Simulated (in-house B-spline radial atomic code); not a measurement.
# Sg⁴⁰⁺: excited configurations

Wanted: excitation energies of Sg⁴⁰⁺ as differences of total energies (ΔSCF).

Method: Dirac-Hartree-Fock, average of configuration, Fermi nucleus, basis-set limit. Code: in-house B-spline radial atomic code version 1.

### 1 The system

* element: seaborgium (Z = 106)
* charge: +40
* electrons: 66
* configuration: [Kr] 4d10 4f14 5s2 5p4
* Hamiltonian: Dirac-Coulomb
* nucleus: Fermi, rms radius 5.967 fm

The outer shells:

[Kr] 4d10 4f14 5s2 5p4
```
[Kr] core
4d [↑↓][↑↓][↑↓][↑↓][↑↓]
4f [↑↓][↑↓][↑↓][↑↓][↑↓][↑↓][↑↓]
5s [↑↓]
5p [↑↓][↑ ][↑ ]
```

The boxes draw the filling by Hund's rule, which heavy ions in jj coupling don't follow; these runs average over all states of the configuration.

The configuration is taken from the isoelectronic series, and need not be the lowest at this charge.

Settings, as recorded:

```ini
Z = 106
electrons = 66.0
configuration = [Kr] 4d10 4f14 5s2 5p4
hamiltonian = dirac
method = hf
spin_polarised = False
nucleus = fermi
rms_radius = 5.966643181944908
mass_number = 269
atomic_mass = 269.128495
speed_of_light = 137.035999084
```

This reference run was done before. Its total energy is -39916.629199 hartree, and its levels are (the highest eight at most):

```
orbital  occupation  energy (eV)  <r> (bohr)
  4p3/2           4     -3038.60      0.2848
  4d3/2           4     -2689.70      0.2762
  4d5/2           6     -2593.42      0.2866
  4f5/2           6     -2141.52      0.2647
  4f7/2           8     -2113.69      0.2696
  5s1/2           2     -1828.89      0.4749
  5p1/2     1.33333     -1725.18      0.4797
  5p3/2     2.66667     -1540.52      0.5359
```

### 2 Run with [Kr] 4d9 4f14 5s2 5p4 7d1

Settings: those of step 1 with these lines changed.

```diff
@@ -2,3 +2,3 @@
 electrons = 66.0
-configuration = [Kr] 4d10 4f14 5s2 5p4
+configuration = [Kr] 4d9 4f14 5s2 5p4 7d1
 hamiltonian = dirac
```

Main fields of the result record, rounded:

```text
{
  "status": "converged",
  "scf [iteration, energy, orbital gradient]": [
    [1, -39570.6241601, 10.4],
    [2, -39813.5480767, 3.17],
    [3, -39838.8128645, 1.11],
    [4, -39841.9491032, 0.379],
    [5, -39842.3166405, 0.121],
    [6, -39842.3627478, 0.00331],
    [7, -39842.3627731, 0.000118],
    [8, -39842.3627731, 7.8e-06],
    [9, -39842.3627731, 1.24e-07]
  ],
  "energy [hartree]": {"total": -39842.3627731, "kinetic": 53973.3690319, "nuclear": -103978.875785, "coulomb": 10705.5013811, "exact_exchange": -542.357401348},
  "breit [hartree]": {"gaunt": 70.7154, "retardation": -7.236928, "frequency_dependence": -1.983836},
  "qed [hartree]": {"self_energy": 65.09486, "uehling": -20.79839, "wichmann_kroll": 1.268253},
  "recoil [hartree]": 0.04250082,
  "total_with_corrections [hartree]": -39735.2609146,
  "orbitals [hartree, bohr; first row names the columns]": [
    ["name", "occ", "eps", "<r>"],
    ["1s1/2", 2.0, -6158.8376, 0.010877],
    ["2s1/2", 2.0, -1270.5085, 0.044676],
    ["2p1/2", 2.0, -1233.1455, 0.035277],
    ["2p3/2", 4.0, -939.83482, 0.047568],
    ["3s1/2", 2.0, -377.42609, 0.11727],
    ["3p1/2", 2.0, -360.13215, 0.10911],
    ["3p3/2", 4.0, -289.22682, 0.13079],
    ["3d3/2", 4.0, -262.88557, 0.11207],
    ["3d5/2", 6.0, -250.01018, 0.11817],
    ["4s1/2", 2.0, -142.17109, 0.25003],
    ["4p1/2", 2.0, -133.87279, 0.24628],
    ["4p3/2", 4.0, -113.3908, 0.28389],
    ["4d3/2", 3.6, -100.70254, 0.27483],
    ["4d5/2", 5.4, -97.133671, 0.28509],
    ["4f5/2", 6.0, -80.559424, 0.263],
    ["4f7/2", 8.0, -79.524619, 0.26773],
    ["5s1/2", 2.0, -68.417954, 0.4716],
    ["5p1/2", 1.3333, -64.592331, 0.47595],
    ["5p3/2", 2.6667, -57.664141, 0.53132],
    ["7d3/2", 0.4, -22.481503, 1.3067],
    ["7d5/2", 0.6, -22.151695, 1.327]
  ],
  "sum_r [bohr^k]": {"-1": 981.4414, "1": 15.19552, "2": 6.532899},
  "energy_minus_base [hartree]": 74.2664254,
  "energy_minus_base_with_corrections [hartree]": 74.1752285
}
```

Run time: 0.89 s. Hardware: 1 thread, shared host.

energy_minus_base is the energy less that of the reference run.

### 3 [Kr] 4d9 4f14 5s2 5p4 7f1

Settings: those of step 2 with these lines changed.

```diff
@@ -2,3 +2,3 @@
 electrons = 66.0
-configuration = [Kr] 4d9 4f14 5s2 5p4 7d1
+configuration = [Kr] 4d9 4f14 5s2 5p4 7f1
 hamiltonian = dirac
```

Result record:

```text
{
  "status": "converged",
  "scf [iteration, energy, orbital gradient]": [
    [1, -39568.9136063, 10.4],
    [2, -39810.3215863, 3.19],
    [3, -39836.5470083, 1.11],
    [4, -39839.7889844, 0.372],
    [5, -39840.1588232, 0.124],
    [6, -39840.2081072, 0.00349],
    [7, -39840.2081366, 0.000114],
    [8, -39840.2081366, 7.32e-06],
    [9, -39840.2081366, 1.01e-07]
  ],
  "energy [hartree]": {"total": -39840.2081366, "kinetic": 53970.7755897, "nuclear": -103972.175072, "coulomb": 10703.5326029, "exact_exchange": -542.341257016},
  "breit [hartree]": {"gaunt": 70.70701, "retardation": -7.235635, "frequency_dependence": -1.983732},
  "qed [hartree]": {"self_energy": 65.09448, "uehling": -20.79846, "wichmann_kroll": 1.268257},
  "recoil [hartree]": 0.04249801,
  "total_with_corrections [hartree]": -39733.1137246,
  "orbitals [hartree, bohr; first row names the columns]": [
    ["name", "occ", "eps", "<r>"],
    ["1s1/2", 2.0, -6158.9014, 0.010877],
    ["2s1/2", 2.0, -1270.5601, 0.044675],
    ["2p1/2", 2.0, -1233.201, 0.035277],
    ["2p3/2", 4.0, -939.88435, 0.047567],
    ["3s1/2", 2.0, -377.45231, 0.11727],
    ["3p1/2", 2.0, -360.16039, 0.10911],
    ["3p3/2", 4.0, -289.25241, 0.13079],
    ["3d3/2", 4.0, -262.91391, 0.11207],
    ["3d5/2", 6.0, -250.03727, 0.11817],
    ["4s1/2", 2.0, -142.19526, 0.25003],
    ["4p1/2", 2.0, -133.89673, 0.24628],
    ["4p3/2", 4.0, -113.41642, 0.2839],
    ["4d3/2", 3.6, -100.72679, 0.27485],
    ["4d5/2", 5.4, -97.158098, 0.28511],
    ["4f5/2", 6.0, -80.584441, 0.263],
    ["4f7/2", 8.0, -79.549743, 0.26773],
    ["5s1/2", 2.0, -68.443756, 0.47162],
    ["5p1/2", 1.3333, -64.61793, 0.47597],
    ["5p3/2", 2.6667, -57.690684, 0.53134],
    ["7f5/2", 0.42857, -20.185298, 1.3831],
    ["7f7/2", 0.57143, -20.086951, 1.3906]
  ],
  "sum_r [bohr^k]": {"-1": 981.3782, "1": 15.2644, "2": 6.758458},
  "energy_minus_base [hartree]": 76.4210619,
  "energy_minus_base_with_corrections [hartree]": 76.3224185
}
```

It took 0.9 s on 1 thread, shared host.

### 4 [Kr] 4d10 4f13 5s2 5p4 6g1

Settings: those of step 3 with these lines changed.

```diff
@@ -2,3 +2,3 @@
 electrons = 66.0
-configuration = [Kr] 4d9 4f14 5s2 5p4 7f1
+configuration = [Kr] 4d10 4f13 5s2 5p4 6g1
 hamiltonian = dirac
```

Result record:

```text
{
  "status": "converged",
  "scf [iteration, energy, orbital gradient]": [
    [1, -39597.4530768, 10.4],
    [2, -39836.467251, 3.1],
    [3, -39860.3330555, 1.09],
    [4, -39863.3387566, 0.375],
    [5, -39863.6994769, 0.118],
    [6, -39863.7428396, 0.00258],
    [7, -39863.7428539, 0.000115],
    [8, -39863.7428539, 6.88e-06],
    [9, -39863.7428539, 1.07e-07]
  ],
  "energy [hartree]": {"total": -39863.7428539, "kinetic": 53998.4102532, "nuclear": -104041.353606, "coulomb": 10722.6534299, "exact_exchange": -543.452931285},
  "breit [hartree]": {"gaunt": 70.79571, "retardation": -7.249751, "frequency_dependence": -1.984765},
  "qed [hartree]": {"self_energy": 65.09734, "uehling": -20.79752, "wichmann_kroll": 1.268202},
  "recoil [hartree]": 0.04250913,
  "total_with_corrections [hartree]": -39756.5711291,
  "orbitals [hartree, bohr; first row names the columns]": [
    ["name", "occ", "eps", "<r>"],
    ["1s1/2", 2.0, -6158.24, 0.010877],
    ["2s1/2", 2.0, -1270.0235, 0.04468],
    ["2p1/2", 2.0, -1232.6245, 0.035281],
    ["2p3/2", 4.0, -939.37247, 0.047576],
    ["3s1/2", 2.0, -377.235, 0.11729],
    ["3p1/2", 2.0, -359.91732, 0.10913],
    ["3p3/2", 4.0, -289.04032, 0.13081],
    ["3d3/2", 4.0, -262.6688, 0.11198],
    ["3d5/2", 6.0, -249.80692, 0.11806],
    ["4s1/2", 2.0, -142.01212, 0.24997],
    ["4p1/2", 2.0, -133.74142, 0.24622],
    ["4p3/2", 4.0, -113.2371, 0.28378],
    ["4d3/2", 4.0, -100.42424, 0.27489],
    ["4d5/2", 6.0, -96.848235, 0.28517],
    ["4f5/2", 5.5714, -80.417944, 0.26279],
    ["4f7/2", 7.4286, -79.379444, 0.26753],
    ["5s1/2", 2.0, -68.175136, 0.47175],
    ["5p1/2", 1.3333, -64.35012, 0.47612],
    ["5p3/2", 2.6667, -57.432405, 0.53163],
    ["6g7/2", 0.44444, -25.050502, 0.96897],
    ["6g9/2", 0.55556, -25.013279, 0.97129]
  ],
  "sum_r [bohr^k]": {"-1": 982.0308, "1": 14.86013, "2": 5.667047},
  "energy_minus_base [hartree]": 52.8863446,
  "energy_minus_base_with_corrections [hartree]": 52.8650141
}
```

It took 1 s on 1 thread, shared host.

### 5 Configuration [Kr] 4d10 4f13 5s2 5p4 7d1

Settings: those of step 4 with these lines changed.

```diff
@@ -2,3 +2,3 @@
 electrons = 66.0
-configuration = [Kr] 4d10 4f13 5s2 5p4 6g1
+configuration = [Kr] 4d10 4f13 5s2 5p4 7d1
 hamiltonian = dirac
```

Result record:

```text
{
  "status": "converged",
  "scf [iteration, energy, orbital gradient]": [
    [1, -39595.2743861, 10.4],
    [2, -39833.3600935, 3.09],
    [3, -39857.5757633, 1.09],
    [4, -39860.6006183, 0.372],
    [5, -39860.9587591, 0.118],
    [6, -39861.0028705, 0.00252],
    [7, -39861.0028846, 0.000112],
    [8, -39861.0028847, 6.62e-06],
    [9, -39861.0028847, 1.13e-07]
  ],
  "energy [hartree]": {"total": -39861.0028847, "kinetic": 53996.3020241, "nuclear": -104018.541856, "coulomb": 10704.5758685, "exact_exchange": -543.338921058},
  "breit [hartree]": {"gaunt": 70.80834, "retardation": -7.251589, "frequency_dependence": -1.984873},
  "qed [hartree]": {"self_energy": 65.09787, "uehling": -20.7975, "wichmann_kroll": 1.268201},
  "recoil [hartree]": 0.04250742,
  "total_with_corrections [hartree]": -39753.8199275,
  "orbitals [hartree, bohr; first row names the columns]": [
    ["name", "occ", "eps", "<r>"],
    ["1s1/2", 2.0, -6158.4551, 0.010877],
    ["2s1/2", 2.0, -1270.2514, 0.044681],
    ["2p1/2", 2.0, -1232.8482, 0.035282],
    ["2p3/2", 4.0, -939.60277, 0.047576],
    ["3s1/2", 2.0, -377.50557, 0.11729],
    ["3p1/2", 2.0, -360.18361, 0.10914],
    ["3p3/2", 4.0, -289.31725, 0.13082],
    ["3d3/2", 4.0, -262.93666, 0.11199],
    ["3d5/2", 6.0, -250.07797, 0.11807],
    ["4s1/2", 2.0, -142.31675, 0.24997],
    ["4p1/2", 2.0, -134.04499, 0.24622],
    ["4p3/2", 4.0, -113.53827, 0.28375],
    ["4d3/2", 4.0, -100.72454, 0.27485],
    ["4d5/2", 6.0, -97.147859, 0.28512],
    ["4f5/2", 5.5714, -80.714747, 0.26274],
    ["4f7/2", 7.4286, -79.676376, 0.26747],
    ["5s1/2", 2.0, -68.441216, 0.47145],
    ["5p1/2", 1.3333, -64.614777, 0.47578],
    ["5p3/2", 2.6667, -57.682361, 0.53119],
    ["7d3/2", 0.4, -22.486348, 1.3064],
    ["7d5/2", 0.6, -22.156504, 1.3267]
  ],
  "sum_r [bohr^k]": {"-1": 981.8156, "1": 15.20514, "2": 6.537798},
  "energy_minus_base [hartree]": 55.6263139,
  "energy_minus_base_with_corrections [hartree]": 55.6162156
}
```

It took 0.89 s on 1 thread, shared host.

### 6 [Kr] 4d10 4f14 5s2 5p3 6g1

Settings: those of step 5 with these lines changed.

```diff
@@ -2,3 +2,3 @@
 electrons = 66.0
-configuration = [Kr] 4d10 4f13 5s2 5p4 7d1
+configuration = [Kr] 4d10 4f14 5s2 5p3 6g1
 hamiltonian = dirac
```

Result record:

```text
{
  "status": "converged",
  "scf [iteration, energy, orbital gradient]": [
    [1, -39613.028724, 10.0],
    [2, -39853.0004143, 3.15],
    [3, -39879.092531, 1.09],
    [4, -39882.2855667, 0.369],
    [5, -39882.6499435, 0.121],
    [6, -39882.697754, 0.00264],
    [7, -39882.69777, 0.000117],
    [8, -39882.69777, 6.85e-06],
    [9, -39882.69777, 9.63e-08]
  ],
  "energy [hartree]": {"total": -39882.69777, "kinetic": 54002.7763042, "nuclear": -104128.348803, "coulomb": 10790.0875167, "exact_exchange": -547.212787962},
  "breit [hartree]": {"gaunt": 70.73152, "retardation": -7.239025, "frequency_dependence": -1.978693},
  "qed [hartree]": {"self_energy": 65.071, "uehling": -20.79274, "wichmann_kroll": 1.26786},
  "recoil [hartree]": 0.04248998,
  "total_with_corrections [hartree]": -39775.5953551,
  "orbitals [hartree, bohr; first row names the columns]": [
    ["name", "occ", "eps", "<r>"],
    ["1s1/2", 2.0, -6157.3325, 0.010877],
    ["2s1/2", 2.0, -1268.895, 0.044677],
    ["2p1/2", 2.0, -1231.5381, 0.035278],
    ["2p3/2", 4.0, -938.22321, 0.047571],
    ["3s1/2", 2.0, -375.94586, 0.1173],
    ["3p1/2", 2.0, -358.63354, 0.10914],
    ["3p3/2", 4.0, -287.76829, 0.13085],
    ["3d3/2", 4.0, -261.41172, 0.112],
    ["3d5/2", 6.0, -248.54727, 0.1181],
    ["4s1/2", 2.0, -141.03468, 0.25051],
    ["4p1/2", 2.0, -132.75927, 0.24682],
    ["4p3/2", 4.0, -112.3832, 0.28462],
    ["4d3/2", 4.0, -99.585124, 0.27585],
    ["4d5/2", 6.0, -96.040716, 0.28626],
    ["4f5/2", 6.0, -79.455239, 0.26434],
    ["4f7/2", 8.0, -78.42996, 0.26916],
    ["5s1/2", 2.0, -67.641645, 0.47356],
    ["5p1/2", 1.0, -63.934689, 0.47823],
    ["5p3/2", 2.0, -57.10912, 0.53406],
    ["6g7/2", 0.44444, -24.943265, 0.9737],
    ["6g9/2", 0.55556, -24.908026, 0.97601]
  ],
  "sum_r [bohr^k]": {"-1": 982.8514, "1": 14.66665, "2": 5.499768},
  "energy_minus_base [hartree]": 33.9314285,
  "energy_minus_base_with_corrections [hartree]": 33.8407881
}
```

Wall time 0.95 s (1 thread, shared host).

### 7 All configurations in order

| net move | configuration | energy above the reference (eV) | with Breit, QED, recoil (eV) | largest <r> (bohr) |
| --- | --- | --- | --- | --- |
| 5p → 6g | [Kr] 4d10 4f14 5s2 5p3 6g1 | 923.32 | 920.85 | 0.976 |
| 4f → 6g | [Kr] 4d10 4f13 5s2 5p4 6g1 | 1439.11 | 1438.53 | 0.971 |
| 4f → 7d | [Kr] 4d10 4f13 5s2 5p4 7d1 | 1513.67 | 1513.39 | 1.33 |
| 4d → 7d | [Kr] 4d9 4f14 5s2 5p4 7d1 | 2020.89 | 2018.41 | 1.33 |
| 4d → 7f | [Kr] 4d9 4f14 5s2 5p4 7f1 | 2079.52 | 2076.84 | 1.39 |

Quantum defects of the promoted electron, δ = n − ζ/√(−2ε) with ζ = 41 and ε its orbital energy in hartree:

| promotion | δ |
| --- | --- |
| 5p → 6g | 0.193 |
| 4f → 6g | 0.205 |
| 4f → 7d | 0.859 |
| 4d → 7d | 0.858 |
| 4d → 7f | 0.538 |

What this shows: At the bottom stands 5p → 6g (923.32 eV), at the top 4d → 7f (2079.52 eV). 2 of them lie more than 2 % above the ionisation threshold that Koopmans' theorem gives (1540.52 eV), where such states can decay by emitting an electron. Two partly filled shells share a symmetry and can mix in the average, which may lower the energy, for: 4d → 7d. These are averages over configurations, without correlation, not spectroscopic levels.
